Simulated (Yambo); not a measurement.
# ZrB (Fm-3m) in Yambo: further runs

Runs on ZrB. Level: PBEsol. Tasks: optical spectrum.

All numbers are computed with Yambo 5.3.0; they aren't measurements. Logs are shortened: lines on timing, memory, paths and dates and some standing lists are left out, and cuts for length are marked.

## (1) The crystal as given

Symmetry: Fm-3m, No. 225, cubic system. The conventional cell has a = 4.650 Å, b = 4.650 Å, c = 4.650 Å, α = 90.00°, β = 90.00°, γ = 90.00°. Around Zr (site symmetry m-3m) lie 6 B at 2.33 Å. Around B (site symmetry m-3m) lie 6 Zr at 2.33 Å.

## (2) Optical spectrum, PBEsol

optics0.in reads:

```
optics
chi
Chimod= "IP"
% BndsRnXd
 1 | 33 |
%
% LongDrXd
 1 | 0 | 0 |
%
% QpntsRXd
 1 | 1 |
%
% EnRngeXd
 0 | 20 | eV
%
% DmRngeXd
 0.1 | 0.1 | eV
%
ETStpsXd= 200
```

scf.in reads:

```
&CONTROL
  calculation = 'scf'
  prefix = 'pwscf'
  outdir = './tmp'
  pseudo_dir = './pseudo'
/
&SYSTEM
  ibrav = 0
  nat = 2
  ntyp = 2
  ecutwfc = 76
  nbnd = 13
  occupations = 'smearing'
  smearing = 'fd'
  degauss = 0.00367493
  force_symmorphic = .true.
/
&ELECTRONS
  conv_thr = 4d-10
  electron_maxstep = 120
  mixing_beta = 0.5
/
ATOMIC_SPECIES
Zr    91.2240 Zr.upf
B     10.8100 B.upf
CELL_PARAMETERS angstrom
   0.0000000000    2.3250000000    2.3250000000
   2.3250000000    0.0000000000    2.3250000000
   2.3250000000    2.3250000000    0.0000000000
ATOMIC_POSITIONS crystal
Zr     0.0000000000    0.0000000000    0.0000000000
B      0.5000000000    0.5000000000    0.5000000000
K_POINTS automatic
12 12 12 0 0 0
```

nscf.in reads:

```
&CONTROL
  calculation = 'nscf'
  prefix = 'pwscf'
  outdir = './tmp'
  pseudo_dir = './pseudo'
/
&SYSTEM
  ibrav = 0
  nat = 2
  ntyp = 2
  ecutwfc = 76
  nbnd = 38
  occupations = 'smearing'
  smearing = 'fd'
  degauss = 0.00367493
  force_symmorphic = .true.
/
&ELECTRONS
  conv_thr = 1d-08
  diago_full_acc = .true.
  diago_thr_init = 1d-06
/
ATOMIC_SPECIES
Zr    91.2240 Zr.upf
B     10.8100 B.upf
CELL_PARAMETERS angstrom
   0.0000000000    2.3250000000    2.3250000000
   2.3250000000    0.0000000000    2.3250000000
   2.3250000000    2.3250000000    0.0000000000
ATOMIC_POSITIONS crystal
Zr     0.0000000000    0.0000000000    0.0000000000
B      0.5000000000    0.5000000000    0.5000000000
K_POINTS automatic
12 12 12 0 0 0
```

Potentials or basis: PseudoDojo 0.4.1 SR PBEsol standard.

Launch:

```sh
> OMP_NUM_THREADS=1 pw.x -in scf.in > scf.out
> OMP_NUM_THREADS=1 pw.x -in nscf.in > nscf.out
> cd tmp/pwscf.save; p2y; mv SAVE ../..; cd ../..
> OMP_NUM_THREADS=1 yambo
> OMP_NUM_THREADS=1 yambo -F optics0.in -J optics0 -C optics0_out
```

Yambo's report:

```text
[... sections 02.01 to 02.04 as in the set-up run ...]

  [02.05] Energies & Occupations
  ==============================

  [X] === General ===
  [X] Electronic Temperature                        :  0.258606E-1   300.100    [eV K]
  [X] Bosonic    Temperature                        :  0.258606E-1   300.100    [eV K]
  [X] Finite Temperature mode                       : yes
  [X] El. density                                   :  0.59675E+24 [cm-3]
  [X] Fermi Level                                   :  14.56351 [eV]

  [X] === Gaps and Widths ===
  [X] Conduction Band Min                           :  14.56351 [eV]
  [X] Valence Band Max                              :  14.56351 [eV]
  [X] Filled Bands                                  :   5
  [X] Metallic Bands                                :   6   8
  [X] Empty Bands                                   :    9   38

  [X] === Metallic Characters ===
  [X] N of el / N of met el                         :  15.00000   4.64013
  [X] Average metallic occ.                         :  0.386678

  [WARNING] [X] Metallic system

 [03] Transferred momenta grid and indexing
 ==========================================

 IBZ Q-points                                      :   72
 BZ  Q-points                                      :  1728

 K/Q-points units:
 rlu = crystal or reduced units; cc = cartesian coordinates; iku = interal k-units

 Q [ 1]         [rlu]:  0.000000  0.000000  0.000000
 Q [ 2]         [rlu]:  0.71966E-17  0.71966E-17  0.83333E-01
 Q [ 3]         [rlu]:  0.15750E-16  0.15750E-16  0.16667
 Q [ 4]         [rlu]: -0.20044E-16 -0.20044E-16  0.25000
 Q [ 5]         [rlu]:  0.31501E-16  0.31501E-16  0.33333
 Q [ 6]         [rlu]: -0.36120E-16 -0.36120E-16  0.41667
 Q [ 7]         [rlu]:  0.40087E-16  0.40087E-16 -0.50000
 Q [ 8]         [rlu]:  0.26248E-17  0.83333E-01  0.83333E-01
 Q [ 9]         [rlu]:  0.92834E-17  0.83333E-01  0.16667
 Q [10]         [rlu]:  0.19924E-16  0.83333E-01  0.25000
 Q [11]         [rlu]: -0.20044E-16  0.83333E-01  0.33333
 Q [12]         [rlu]: -0.18378E-16  0.83333E-01  0.41667
 Q [13]         [rlu]: -0.29361E-17  0.83333E-01  0.50000
 Q [14]         [rlu]:  0.69029E-17  0.83333E-01 -0.41667
 Q [15]         [rlu]: -0.83293E-17  0.83333E-01 -0.33333
[... 33 lines left out ...]
 Q [49]         [rlu]:  0.083333  0.250000  0.333333
 Q [50]         [rlu]:  0.083333  0.250000  0.416667

 Remaining 22 points informations can be written running with -fatlog

 [WARNING] [Xd] User bands 1-33 break level degeneracy

 [04] Dipoles
 ============

  [04.01] Setup: observables and procedures
  =========================================

  [WF-Oscillators/G space/Transverse up loader] Normalization (few states)  min/max  :  0.27674E-16   1.0000

  [WR./optics0//ndb.dipoles]------------------------------------------------------
   Brillouin Zone Q/K grids (IBZ/BZ)                :    72  1728    72  1728
   RL vectors                                       :  2637 [WF]
   Fragmentation                                    : yes
   Electronic Temperature                           :  300.1000 [K]
   Bosonic    Temperature                           :  300.1000 [K]
   DIP band range                                   :    1   33
   DIP band range limits                            :   8   6
   DIP e/h energy range                             : -1.000000 -1.000000 [eV]
   RL vectors in the sum                            :  2637
   [r,Vnl] included                                 : yes
   Bands ordered                                    : yes
   Direct v evaluation                              : no
   Approach used                                    : G-space v
   Dipoles computed                                 : R V P [G-space]
   Wavefunctions                                    : Perdew, Burke & Ernzerhof SOL(X)+Perdew, Burke & Ernzerhof SOL(C)

  [WARNING] [r,Vnl^pseudo] included in position and velocity dipoles.

  [WARNING] In case H contains other non local terms, these are neglected

 [05] Optics
 ===========

 [X-CG] R(p) Tot o/o(of R):    12579   353149      100

 [WARNING] The system is a metal but Drude term not included.
```

Run time: 47 s. Hardware: 1 thread of Intel Xeon Platinum 8488C (Sapphire Rapids), shared host; peak memory 0.27 GiB.

Results:

```
Band gap on the k mesh, mean-field level : none (metal or under the smearing width)
```

Dielectric function (along the field direction of the input):
| energy (eV) | real part | imaginary part |
| --- | --- | --- |
| 0.30 | 53.02 | 18.41 |
| 1.31 | 12.35 | 12.75 |
| 2.31 | 11.48 | 11.73 |
| 3.32 | 9.57 | 8.42 |
| 4.42 | 6.22 | 8.63 |
| 5.43 | 1.71 | 9.68 |
| 6.43 | -0.63 | 8.52 |
| 7.54 | 1.23 | 5.65 |
| 8.54 | -1.08 | 3.25 |
| 9.55 | 0.06 | 3.85 |
| 10.65 | 0.60 | 3.20 |
| 11.66 | -1.75 | 3.79 |
| 12.66 | -2.37 | 1.76 |
| 13.77 | -1.51 | 1.35 |
| 14.77 | -0.42 | 0.60 |
| 15.78 | 0.19 | 1.30 |
| 16.88 | -0.19 | 0.80 |
| 17.89 | 0.14 | 0.92 |
| 18.89 | -0.03 | 0.74 |
| 20.00 | 0.13 | 0.50 |

Caveat: the intraband (Drude) term of the metal is left out; the ground state has no gap, which makes the many-body step unreliable; independent-particle spectra lack excitons.

## (3) Optical spectrum, PBEsol

optics1.in reads:

```
optics
chi
Chimod= "HARTREE"
% BndsRnXd
 1 | 33 |
%
NGsBlkXd= 3 Ry
% LongDrXd
 1 | 0 | 0 |
%
% QpntsRXd
 1 | 1 |
%
% EnRngeXd
 0 | 20 | eV
%
% DmRngeXd
 0.1 | 0.1 | eV
%
ETStpsXd= 200
```

scf.in is that of step 2.

nscf.in is that of step 2.

Potentials or basis: PseudoDojo 0.4.1 SR PBEsol standard.

Launch:

```sh
> OMP_NUM_THREADS=1 pw.x -in scf.in > scf.out
> OMP_NUM_THREADS=1 pw.x -in nscf.in > nscf.out
> cd tmp/pwscf.save; p2y; mv SAVE ../..; cd ../..
> OMP_NUM_THREADS=1 yambo
> OMP_NUM_THREADS=1 yambo -F optics1.in -J optics1 -C optics1_out
```

Yambo's report:

```text
[... sections 02.01 to 02.04 as in the set-up run ...]

  [02.05] Energies & Occupations
  ==============================

  [X] === General ===
  [X] Electronic Temperature                        :  0.258606E-1   300.100    [eV K]
  [X] Bosonic    Temperature                        :  0.258606E-1   300.100    [eV K]
  [X] Finite Temperature mode                       : yes
  [X] El. density                                   :  0.59675E+24 [cm-3]
  [X] Fermi Level                                   :  14.56351 [eV]

  [X] === Gaps and Widths ===
  [X] Conduction Band Min                           :  14.56351 [eV]
  [X] Valence Band Max                              :  14.56351 [eV]
  [X] Filled Bands                                  :   5
  [X] Metallic Bands                                :   6   8
  [X] Empty Bands                                   :    9   38

  [X] === Metallic Characters ===
  [X] N of el / N of met el                         :  15.00000   4.64013
  [X] Average metallic occ.                         :  0.386678

  [WARNING] [X] Metallic system

 [03] Transferred momenta grid and indexing
 ==========================================

 IBZ Q-points                                      :   72
 BZ  Q-points                                      :  1728

 K/Q-points units:
 rlu = crystal or reduced units; cc = cartesian coordinates; iku = interal k-units

 Q [ 1]         [rlu]:  0.000000  0.000000  0.000000
 Q [ 2]         [rlu]:  0.71966E-17  0.71966E-17  0.83333E-01
 Q [ 3]         [rlu]:  0.15750E-16  0.15750E-16  0.16667
 Q [ 4]         [rlu]: -0.20044E-16 -0.20044E-16  0.25000
 Q [ 5]         [rlu]:  0.31501E-16  0.31501E-16  0.33333
 Q [ 6]         [rlu]: -0.36120E-16 -0.36120E-16  0.41667
 Q [ 7]         [rlu]:  0.40087E-16  0.40087E-16 -0.50000
 Q [ 8]         [rlu]:  0.26248E-17  0.83333E-01  0.83333E-01
 Q [ 9]         [rlu]:  0.92834E-17  0.83333E-01  0.16667
 Q [10]         [rlu]:  0.19924E-16  0.83333E-01  0.25000
 Q [11]         [rlu]: -0.20044E-16  0.83333E-01  0.33333
 Q [12]         [rlu]: -0.18378E-16  0.83333E-01  0.41667
 Q [13]         [rlu]: -0.29361E-17  0.83333E-01  0.50000
 Q [14]         [rlu]:  0.69029E-17  0.83333E-01 -0.41667
 Q [15]         [rlu]: -0.83293E-17  0.83333E-01 -0.33333
[... 33 lines left out ...]
 Q [49]         [rlu]:  0.083333  0.250000  0.333333
 Q [50]         [rlu]:  0.083333  0.250000  0.416667

 Remaining 22 points informations can be written running with -fatlog

 [WARNING] [Xd] User bands 1-33 break level degeneracy

 [04] Dipoles
 ============

  [04.01] Setup: observables and procedures
  =========================================

  [WF-Oscillators/G space/Transverse up loader] Normalization (few states)  min/max  :  0.27674E-16   1.0000

  [WR./optics1//ndb.dipoles]------------------------------------------------------
   Brillouin Zone Q/K grids (IBZ/BZ)                :    72  1728    72  1728
   RL vectors                                       :  2637 [WF]
   Fragmentation                                    : yes
   Electronic Temperature                           :  300.1000 [K]
   Bosonic    Temperature                           :  300.1000 [K]
   DIP band range                                   :    1   33
   DIP band range limits                            :   8   6
   DIP e/h energy range                             : -1.000000 -1.000000 [eV]
   RL vectors in the sum                            :  2637
   [r,Vnl] included                                 : yes
   Bands ordered                                    : yes
   Direct v evaluation                              : no
   Approach used                                    : G-space v
   Dipoles computed                                 : R V P [G-space]
   Wavefunctions                                    : Perdew, Burke & Ernzerhof SOL(X)+Perdew, Burke & Ernzerhof SOL(C)

  [WARNING] [r,Vnl^pseudo] included in position and velocity dipoles.

  [WARNING] In case H contains other non local terms, these are neglected

 [05] Optics
 ===========

 [X-CG] R(p) Tot o/o(of R):    12579   353149      100

 [WARNING] The system is a metal but Drude term not included.
```

It took 50 s on 1 thread of Intel Xeon Platinum 8488C (Sapphire Rapids), shared host; peak memory 0.55 GiB.

Results:

```yaml
Band_gap_on_the_k_mesh_mean-field_level: none (metal or under the smearing width)
```

Dielectric function (along the field direction of the input):
| energy (eV) | real part | imaginary part |
| --- | --- | --- |
| 0.30 | 52.58 | 18.29 |
| 1.31 | 11.95 | 12.59 |
| 2.31 | 11.16 | 11.34 |
| 3.32 | 9.45 | 8.33 |
| 4.42 | 6.20 | 8.50 |
| 5.43 | 1.48 | 9.48 |
| 6.43 | -0.71 | 8.20 |
| 7.54 | 1.25 | 5.48 |
| 8.54 | -1.25 | 3.32 |
| 9.55 | 0.15 | 3.89 |
| 10.65 | 0.38 | 3.20 |
| 11.66 | -1.89 | 3.67 |
| 12.66 | -2.41 | 1.69 |
| 13.77 | -1.60 | 1.31 |
| 14.77 | -0.54 | 0.58 |
| 15.78 | 0.07 | 1.07 |
| 16.88 | -0.23 | 0.93 |
| 17.89 | 0.14 | 1.01 |
| 18.89 | -0.21 | 0.77 |
| 20.00 | -0.11 | 0.45 |

Caveat: the intraband (Drude) term of the metal is left out; the ground state has no gap, which makes the many-body step unreliable; these spectra lack excitons.
